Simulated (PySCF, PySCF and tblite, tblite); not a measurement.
# C5H9GeN: a scan of pyramidal angle, part 2 of 4

PySCF and tblite. Atoms count from 0. Earlier steps stand in the parts before.

## Step 9: Shieldings, coordinate held at 16.3: PBE0/pcSseg-1 in cyclohexane

What the job is given:

```
{"job": {"kind": "nmr", "xc": "PBE0", "basis": "pcSseg-1", "solvent": "cyclohexane", "every": 1, "pop": false}, "charge": 0, "multiplicity": 1}
C     -0.832395     2.600247    -0.097549
C     -0.306421     1.525209    -0.062653
C      0.271797     0.198124     0.060898
C      1.795990     0.301478     0.061102
C     -0.280916    -0.760293    -1.023311
Ge    -1.302528    -1.677521     0.408012
N     -0.225054    -0.497762     1.255885
H     -1.278407     3.548686    -0.148564
H      2.144405     0.723040    -0.879371
H      2.223476    -0.689627     0.195537
H      2.128510     0.942751     0.875088
H      0.510882    -1.348228    -1.481710
H     -0.838870    -0.248643    -1.803480
H     -1.009452    -3.101935     0.828829
H     -2.808730    -1.472030     0.488384
H     -0.174017    -0.015164     2.138487
```

Standard output:

```text
coarse grid: 60688 points
cycle   1  E = -2326.6876401777  dE =  2.779e-01  |g| = 9.868e-01  |ddm| = 3.869e+00
cycle   2  E = -2326.6323300807  dE =  5.531e-02  |g| = 1.079e+00  |ddm| = 1.299e+00
cycle   3  E = -2326.7880869913  dE = -1.558e-01  |g| = 1.657e-01  |ddm| = 8.325e-01
cycle   4  E = -2326.7929481807  dE = -4.861e-03  |g| = 7.307e-02  |ddm| = 1.884e-01
cycle   5  E = -2326.7939717662  dE = -1.024e-03  |g| = 2.294e-02  |ddm| = 6.891e-02
cycle   6  E = -2326.7940945023  dE = -1.227e-04  |g| = 5.639e-03  |ddm| = 1.952e-02
cycle   7  E = -2326.7941010779  dE = -6.576e-06  |g| = 1.505e-03  |ddm| = 5.980e-03
final grid: 128424 points
cycle   8  E = -2326.7941229894  dE =  3.880e-07  |g| = 2.056e-03  |ddm| = 3.965e-03
cycle   9  E = -2326.7941213570  dE =  1.632e-06  |g| = 3.358e-03  |ddm| = 4.585e-03
cycle  10  E = -2326.7941238652  dE = -2.508e-06  |g| = 5.553e-04  |ddm| = 2.918e-03
cycle  11  E = -2326.7941239384  dE = -7.314e-08  |g| = 7.315e-05  |ddm| = 4.598e-04
cycle  12  E = -2326.7941239396  dE = -1.228e-09  |g| = 1.222e-05  |ddm| = 7.365e-05
cycle  13  E = -2326.7941239396  dE = -1.864e-11  |g| = 2.639e-06  |ddm| = 1.266e-05
converged SCF energy = -2326.7941239396

GIAO shielding tensors (ppm)
atom      isotropic    diamagn.    paramagn.     s11        s22        s33       span
  0 C      109.158     257.997    -148.839     49.182     54.206    224.087    174.905
  1 C       89.736     263.182    -173.446    -18.610    -15.835    303.654    322.265
  2 C      129.168     235.407    -106.239    109.274    125.156    153.072     43.798
  3 C      149.127     243.895     -94.768    129.017    135.953    182.410     53.392
  4 C      152.837     249.383     -96.546    125.242    136.347    196.923     71.681
  5 Ge    1382.078    2755.844   -1373.766   1297.416   1364.477   1484.342    186.926
  6 N      208.113     324.912    -116.799    149.546    188.133    286.659    137.112
  7 H       29.495      34.316      -4.821     24.770     24.979     38.736     13.966
  8 H       30.198      28.630       1.568     26.684     27.752     36.158      9.474
  9 H       30.098      29.632       0.466     26.603     28.895     34.796      8.192
 10 H       30.130      28.755       1.375     26.649     28.078     35.663      9.014
 11 H       29.430      30.535      -1.105     26.130     27.790     34.370      8.240
 12 H       29.355      29.566      -0.211     25.929     27.415     34.720      8.790
 13 H       26.170      28.192      -2.021     19.314     21.432     37.765     18.451
 14 H       25.781      28.072      -2.291     19.286     21.247     36.810     17.524
 15 H       31.094      33.598      -2.503     23.534     28.246     41.503     17.969
```

Wall time 30 s (1 thread of Intel Xeon Platinum 8488C, shared host); peak memory 0.93 GiB.

In short: HOMO -6.54 eV, LUMO 0.13 eV; dipole 0.30 D.

## Step 10: Shieldings, coordinate held at -22.9: PBE0/pcSseg-1 in cyclohexane

What the job is given:

```
{"job": {"kind": "nmr", "xc": "PBE0", "basis": "pcSseg-1", "solvent": "cyclohexane", "every": 1, "pop": false}, "charge": 0, "multiplicity": 1}
C     -0.604942     2.798977    -0.283147
C     -0.247620     1.665359    -0.140761
C      0.137899     0.278850     0.061480
C      1.658821     0.181736     0.168770
C     -0.423743    -0.660130    -1.034140
Ge    -1.121577    -1.808166     0.423648
N     -0.558758    -0.281079     1.230916
H     -0.909340     3.794834    -0.412837
H      2.126787     0.563149    -0.736414
H      1.943996    -0.860152     0.311559
H      2.015158     0.765898     1.015546
H      0.345867    -1.051540    -1.694259
H     -1.189829    -0.173557    -1.633648
H     -0.402832    -3.113873     0.741453
H     -2.600286    -2.031236     0.638834
H     -0.177363    -0.045016     2.134107
```

Standard output:

```text
coarse grid: 60688 points
cycle   1  E = -2326.6865303353  dE =  2.745e-01  |g| = 9.877e-01  |ddm| = 3.887e+00
cycle   2  E = -2326.6291142613  dE =  5.742e-02  |g| = 1.085e+00  |ddm| = 1.345e+00
cycle   3  E = -2326.7877297785  dE = -1.586e-01  |g| = 1.667e-01  |ddm| = 8.586e-01
cycle   4  E = -2326.7925688106  dE = -4.839e-03  |g| = 7.500e-02  |ddm| = 1.896e-01
cycle   5  E = -2326.7936515480  dE = -1.083e-03  |g| = 2.379e-02  |ddm| = 7.071e-02
cycle   6  E = -2326.7937840960  dE = -1.325e-04  |g| = 5.589e-03  |ddm| = 1.982e-02
cycle   7  E = -2326.7937905833  dE = -6.487e-06  |g| = 1.444e-03  |ddm| = 6.273e-03
final grid: 128424 points
cycle   8  E = -2326.7937835633  dE =  2.814e-07  |g| = 1.900e-03  |ddm| = 3.689e-03
cycle   9  E = -2326.7937823591  dE =  1.204e-06  |g| = 2.985e-03  |ddm| = 4.156e-03
cycle  10  E = -2326.7937842938  dE = -1.935e-06  |g| = 5.093e-04  |ddm| = 2.630e-03
cycle  11  E = -2326.7937843554  dE = -6.159e-08  |g| = 7.141e-05  |ddm| = 4.114e-04
cycle  12  E = -2326.7937843566  dE = -1.170e-09  |g| = 1.271e-05  |ddm| = 7.349e-05
cycle  13  E = -2326.7937843566  dE = -2.274e-11  |g| = 2.577e-06  |ddm| = 1.273e-05
converged SCF energy = -2326.7937843566

GIAO shielding tensors (ppm)
atom      isotropic    diamagn.    paramagn.     s11        s22        s33       span
  0 C      109.930     258.119    -148.190     52.038     53.874    223.877    171.839
  1 C       90.157     259.682    -169.525    -20.302    -14.530    305.302    325.604
  2 C      129.974     236.794    -106.821    111.075    124.705    154.141     43.066
  3 C      150.689     244.859     -94.171    131.698    139.500    180.868     49.170
  4 C      152.541     249.362     -96.821    124.618    135.918    197.087     72.469
  5 Ge    1378.879    2755.955   -1377.076   1292.793   1359.638   1484.205    191.412
  6 N      210.564     324.441    -113.876    156.032    187.428    288.234    132.202
  7 H       29.533      34.371      -4.838     24.820     24.965     38.814     13.995
  8 H       30.101      28.849       1.252     26.625     27.566     36.111      9.486
  9 H       29.972      30.094      -0.123     26.256     29.354     34.304      8.047
 10 H       30.193      29.149       1.044     26.982     27.966     35.631      8.650
 11 H       29.703      30.278      -0.575     26.346     27.526     35.238      8.892
 12 H       28.969      29.510      -0.540     25.638     27.477     33.794      8.156
 13 H       25.930      28.226      -2.296     19.414     21.386     36.990     17.577
 14 H       26.178      28.087      -1.909     19.339     21.413     37.781     18.442
 15 H       31.242      33.367      -2.126     23.864     28.260     41.602     17.738
```

Run time: 35 s. Hardware: 1 thread of Intel Xeon Platinum 8488C, shared host; peak memory 0.98 GiB.

Key values: HOMO -6.61 eV, LUMO 0.03 eV; dipole 1.30 D.

## Step 11: Shieldings, coordinate held at -8.1: PBE0/pcSseg-1 in cyclohexane

What the job is given:

```
{"job": {"kind": "nmr", "xc": "PBE0", "basis": "pcSseg-1", "solvent": "cyclohexane", "every": 1, "pop": false}, "charge": 0, "multiplicity": 1}
C     -0.648329     2.758750    -0.243502
C     -0.255503     1.635129    -0.114869
C      0.173371     0.258375     0.067265
C      1.700284     0.207062     0.137501
C     -0.394742    -0.679886    -1.028149
Ge    -1.166152    -1.793408     0.420885
N     -0.463914    -0.350127     1.238603
H     -0.980113     3.746816    -0.367187
H      2.134041     0.608023    -0.776413
H      2.016924    -0.826909     0.265959
H      2.056986     0.794803     0.981784
H      0.379428    -1.114782    -1.655293
H     -1.120487    -0.175782    -1.662991
H     -0.530922    -3.139225     0.751809
H     -2.660816    -1.936364     0.617437
H     -0.251589     0.014645     2.152005
```

Standard output:

```text
coarse grid: 60688 points
cycle   1  E = -2326.6859803105  dE =  2.837e-01  |g| = 9.884e-01  |ddm| = 3.883e+00
cycle   2  E = -2326.6305035897  dE =  5.548e-02  |g| = 1.081e+00  |ddm| = 1.316e+00
cycle   3  E = -2326.7872456665  dE = -1.567e-01  |g| = 1.629e-01  |ddm| = 8.419e-01
cycle   4  E = -2326.7918388697  dE = -4.593e-03  |g| = 7.422e-02  |ddm| = 1.857e-01
cycle   5  E = -2326.7929004483  dE = -1.062e-03  |g| = 2.354e-02  |ddm| = 6.973e-02
cycle   6  E = -2326.7930305869  dE = -1.301e-04  |g| = 5.392e-03  |ddm| = 1.951e-02
cycle   7  E = -2326.7930365687  dE = -5.982e-06  |g| = 1.422e-03  |ddm| = 5.917e-03
final grid: 128424 points
cycle   8  E = -2326.7929960384  dE =  2.720e-07  |g| = 1.856e-03  |ddm| = 3.700e-03
cycle   9  E = -2326.7929948865  dE =  1.152e-06  |g| = 2.920e-03  |ddm| = 4.018e-03
cycle  10  E = -2326.7929967321  dE = -1.846e-06  |g| = 4.978e-04  |ddm| = 2.527e-03
cycle  11  E = -2326.7929967910  dE = -5.886e-08  |g| = 6.930e-05  |ddm| = 4.033e-04
cycle  12  E = -2326.7929967921  dE = -1.096e-09  |g| = 1.209e-05  |ddm| = 7.076e-05
cycle  13  E = -2326.7929967921  dE = -2.819e-11  |g| = 2.351e-06  |ddm| = 1.226e-05
converged SCF energy = -2326.7929967921

GIAO shielding tensors (ppm)
atom      isotropic    diamagn.    paramagn.     s11        s22        s33       span
  0 C      109.784     258.047    -148.264     51.973     53.511    223.866    171.893
  1 C       90.105     260.427    -170.323    -20.300    -14.240    304.854    325.154
  2 C      129.080     235.881    -106.801    110.786    122.758    153.695     42.909
  3 C      149.752     244.469     -94.717    131.530    136.927    180.798     49.269
  4 C      152.057     249.381     -97.324    124.195    134.781    197.194     72.999
  5 Ge    1378.832    2755.834   -1377.002   1300.518   1353.582   1482.396    181.879
  6 N      215.471     325.234    -109.762    154.452    194.173    297.788    143.336
  7 H       29.523      34.335      -4.812     24.834     24.964     38.771     13.938
  8 H       30.126      28.794       1.333     26.652     27.623     36.104      9.451
  9 H       29.995      29.903       0.092     26.427     29.184     34.374      7.947
 10 H       30.161      28.993       1.168     26.943     28.016     35.524      8.581
 11 H       29.636      30.297      -0.661     26.293     27.608     35.008      8.715
 12 H       28.997      29.518      -0.522     25.690     27.528     33.772      8.082
 13 H       25.880      28.118      -2.238     19.228     21.279     37.133     17.905
 14 H       25.999      28.019      -2.020     19.188     21.310     37.500     18.312
 15 H       31.304      33.566      -2.262     23.425     28.278     42.207     18.782
```

Run time: 31 s. Hardware: 1 thread of Intel Xeon Platinum 8488C, shared host; peak memory 0.96 GiB.

This run: HOMO -6.48 eV, LUMO 0.06 eV; dipole 0.79 D.

## Step 12: Shieldings, coordinate held at 8.2: PBE0/pcSseg-1 in cyclohexane

What the job is given:

```
{"job": {"kind": "nmr", "xc": "PBE0", "basis": "pcSseg-1", "solvent": "cyclohexane", "every": 1, "pop": false}, "charge": 0, "multiplicity": 1}
C     -0.744162     2.676760    -0.161141
C     -0.281970     1.575143    -0.082797
C      0.231019     0.223933     0.066140
C      1.758959     0.263103     0.092276
C     -0.331507    -0.723473    -1.023997
Ge    -1.246971    -1.736230     0.415279
N     -0.317662    -0.440203     1.252714
H     -1.136590     3.646204    -0.246857
H      2.140366     0.684919    -0.835213
H      2.141549    -0.747680     0.216789
H      2.103380     0.875454     0.923549
H      0.454261    -1.241409    -1.568369
H     -0.971178    -0.207305    -1.736264
H     -0.800086    -3.132483     0.809279
H     -2.761618    -1.691432     0.537662
H     -0.225599     0.010186     2.147407
```

Standard output:

```text
coarse grid: 60688 points
cycle   1  E = -2326.6864658565  dE =  2.838e-01  |g| = 9.880e-01  |ddm| = 3.877e+00
cycle   2  E = -2326.6315238975  dE =  5.494e-02  |g| = 1.080e+00  |ddm| = 1.303e+00
cycle   3  E = -2326.7874301533  dE = -1.559e-01  |g| = 1.633e-01  |ddm| = 8.351e-01
cycle   4  E = -2326.7920952401  dE = -4.665e-03  |g| = 7.335e-02  |ddm| = 1.856e-01
cycle   5  E = -2326.7931289400  dE = -1.034e-03  |g| = 2.316e-02  |ddm| = 6.912e-02
cycle   6  E = -2326.7932546587  dE = -1.257e-04  |g| = 5.462e-03  |ddm| = 1.940e-02
cycle   7  E = -2326.7932607937  dE = -6.135e-06  |g| = 1.458e-03  |ddm| = 5.871e-03
final grid: 128424 points
cycle   8  E = -2326.7932797289  dE =  3.333e-07  |g| = 1.956e-03  |ddm| = 3.569e-03
cycle   9  E = -2326.7932783489  dE =  1.380e-06  |g| = 3.138e-03  |ddm| = 4.262e-03
cycle  10  E = -2326.7932805128  dE = -2.164e-06  |g| = 5.240e-04  |ddm| = 2.717e-03
cycle  11  E = -2326.7932805780  dE = -6.521e-08  |g| = 7.182e-05  |ddm| = 4.291e-04
cycle  12  E = -2326.7932805792  dE = -1.185e-09  |g| = 1.198e-05  |ddm| = 7.061e-05
cycle  13  E = -2326.7932805792  dE = -2.592e-11  |g| = 2.409e-06  |ddm| = 1.226e-05
converged SCF energy = -2326.7932805792

GIAO shielding tensors (ppm)
atom      isotropic    diamagn.    paramagn.     s11        s22        s33       span
  0 C      109.434     257.987    -148.553     50.996     53.649    223.657    172.662
  1 C       89.871     261.997    -172.126    -19.493    -15.192    304.298    323.792
  2 C      129.034     235.233    -106.200    109.923    123.615    153.562     43.638
  3 C      149.044     244.047     -95.003    130.099    135.498    181.535     51.436
  4 C      152.664     249.387     -96.722    125.009    135.069    197.915     72.905
  5 Ge    1381.658    2755.793   -1374.134   1298.842   1365.745   1480.388    181.545
  6 N      213.652     325.258    -111.606    152.593    192.439    295.925    143.331
  7 H       29.506      34.325      -4.818     24.815     24.981     38.723     13.909
  8 H       30.180      28.696       1.484     26.670     27.730     36.140      9.470
  9 H       30.056      29.725       0.331     26.582     28.983     34.601      8.019
 10 H       30.144      28.838       1.306     26.807     28.072     35.552      8.745
 11 H       29.502      30.403      -0.901     26.198     27.699     34.609      8.412
 12 H       29.167      29.541      -0.374     25.810     27.509     34.180      8.369
 13 H       26.032      28.147      -2.115     19.196     21.392     37.508     18.312
 14 H       25.835      28.004      -2.168     19.208     21.228     37.070     17.862
 15 H       31.226      33.611      -2.385     23.352     28.324     42.002     18.649
```

Run time: 32 s. Hardware: 1 thread of Intel Xeon Platinum 8488C, shared host; peak memory 0.93 GiB.

Key values: HOMO -6.47 eV, LUMO 0.10 eV; dipole 0.42 D.

## Step 13: Shieldings, coordinate held at 23: PBE0/pcSseg-1 in cyclohexane

What the job is given:

```
{"job": {"kind": "nmr", "xc": "PBE0", "basis": "pcSseg-1", "solvent": "cyclohexane", "every": 1, "pop": false}, "charge": 0, "multiplicity": 1}
C     -0.832628     2.586985    -0.086696
C     -0.307842     1.511311    -0.048795
C      0.280238     0.188266     0.065344
C      1.803903     0.305166     0.053908
C     -0.278157    -0.764031    -1.021671
Ge    -1.305131    -1.672299     0.409174
N     -0.189826    -0.521893     1.268629
H     -1.279421     3.535245    -0.141287
H      2.141222     0.730468    -0.889185
H      2.240522    -0.682004     0.186461
H      2.135465     0.948406     0.866746
H      0.508053    -1.358943    -1.480483
H     -0.832222    -0.244910    -1.800274
H     -1.019299    -3.099350     0.820656
H     -2.806967    -1.451774     0.493523
H     -0.239639     0.017689     2.119534
```

Standard output:

```text
coarse grid: 60688 points
cycle   1  E = -2326.6886713054  dE =  2.669e-01  |g| = 9.859e-01  |ddm| = 3.866e+00
cycle   2  E = -2326.6326808906  dE =  5.599e-02  |g| = 1.080e+00  |ddm| = 1.299e+00
cycle   3  E = -2326.7887964455  dE = -1.561e-01  |g| = 1.670e-01  |ddm| = 8.343e-01
cycle   4  E = -2326.7937728698  dE = -4.976e-03  |g| = 7.231e-02  |ddm| = 1.889e-01
cycle   5  E = -2326.7947744883  dE = -1.002e-03  |g| = 2.228e-02  |ddm| = 6.893e-02
cycle   6  E = -2326.7948894968  dE = -1.150e-04  |g| = 5.833e-03  |ddm| = 1.918e-02
cycle   7  E = -2326.7948966086  dE = -7.112e-06  |g| = 1.527e-03  |ddm| = 6.096e-03
final grid: 128424 points
cycle   8  E = -2326.7949037651  dE =  4.337e-07  |g| = 2.119e-03  |ddm| = 3.926e-03
cycle   9  E = -2326.7949019070  dE =  1.858e-06  |g| = 3.528e-03  |ddm| = 4.705e-03
cycle  10  E = -2326.7949047041  dE = -2.797e-06  |g| = 5.715e-04  |ddm| = 3.013e-03
cycle  11  E = -2326.7949047814  dE = -7.732e-08  |g| = 7.354e-05  |ddm| = 4.740e-04
cycle  12  E = -2326.7949047827  dE = -1.249e-09  |g| = 1.236e-05  |ddm| = 7.499e-05
cycle  13  E = -2326.7949047827  dE = -2.001e-11  |g| = 2.874e-06  |ddm| = 1.325e-05
converged SCF energy = -2326.7949047827

GIAO shielding tensors (ppm)
atom      isotropic    diamagn.    paramagn.     s11        s22        s33       span
  0 C      108.947     258.090    -149.143     49.048     53.653    224.139    175.091
  1 C       89.685     263.311    -173.626    -19.165    -15.306    303.527    322.693
  2 C      129.461     235.648    -106.187    108.849    126.267    153.268     44.420
  3 C      148.815     243.743     -94.927    128.609    135.641    182.197     53.588
  4 C      153.262     249.374     -96.112    126.036    136.541    197.211     71.175
  5 Ge    1384.182    2755.911   -1371.728   1292.581   1375.531   1484.435    191.854
  6 N      205.941     324.551    -118.610    150.106    185.175    282.542    132.437
  7 H       29.473      34.350      -4.877     24.740     24.964     38.714     13.975
  8 H       30.200      28.611       1.590     26.671     27.747     36.183      9.512
  9 H       30.059      29.575       0.484     26.556     28.862     34.758      8.201
 10 H       30.105      28.695       1.410     26.608     28.082     35.625      9.016
 11 H       29.416      30.535      -1.119     26.104     27.747     34.398      8.294
 12 H       29.341      29.588      -0.248     25.921     27.408     34.693      8.772
 13 H       26.261      28.247      -1.986     19.407     21.510     37.865     18.458
 14 H       25.836      28.139      -2.303     19.390     21.327     36.791     17.401
 15 H       30.990      33.394      -2.404     23.677     28.214     41.080     17.404
```

It took 33 s on 1 thread of Intel Xeon Platinum 8488C, shared host; peak memory 0.98 GiB.

Key values: HOMO -6.61 eV, LUMO 0.12 eV; dipole 0.39 D.

[end of part 2 of 4]
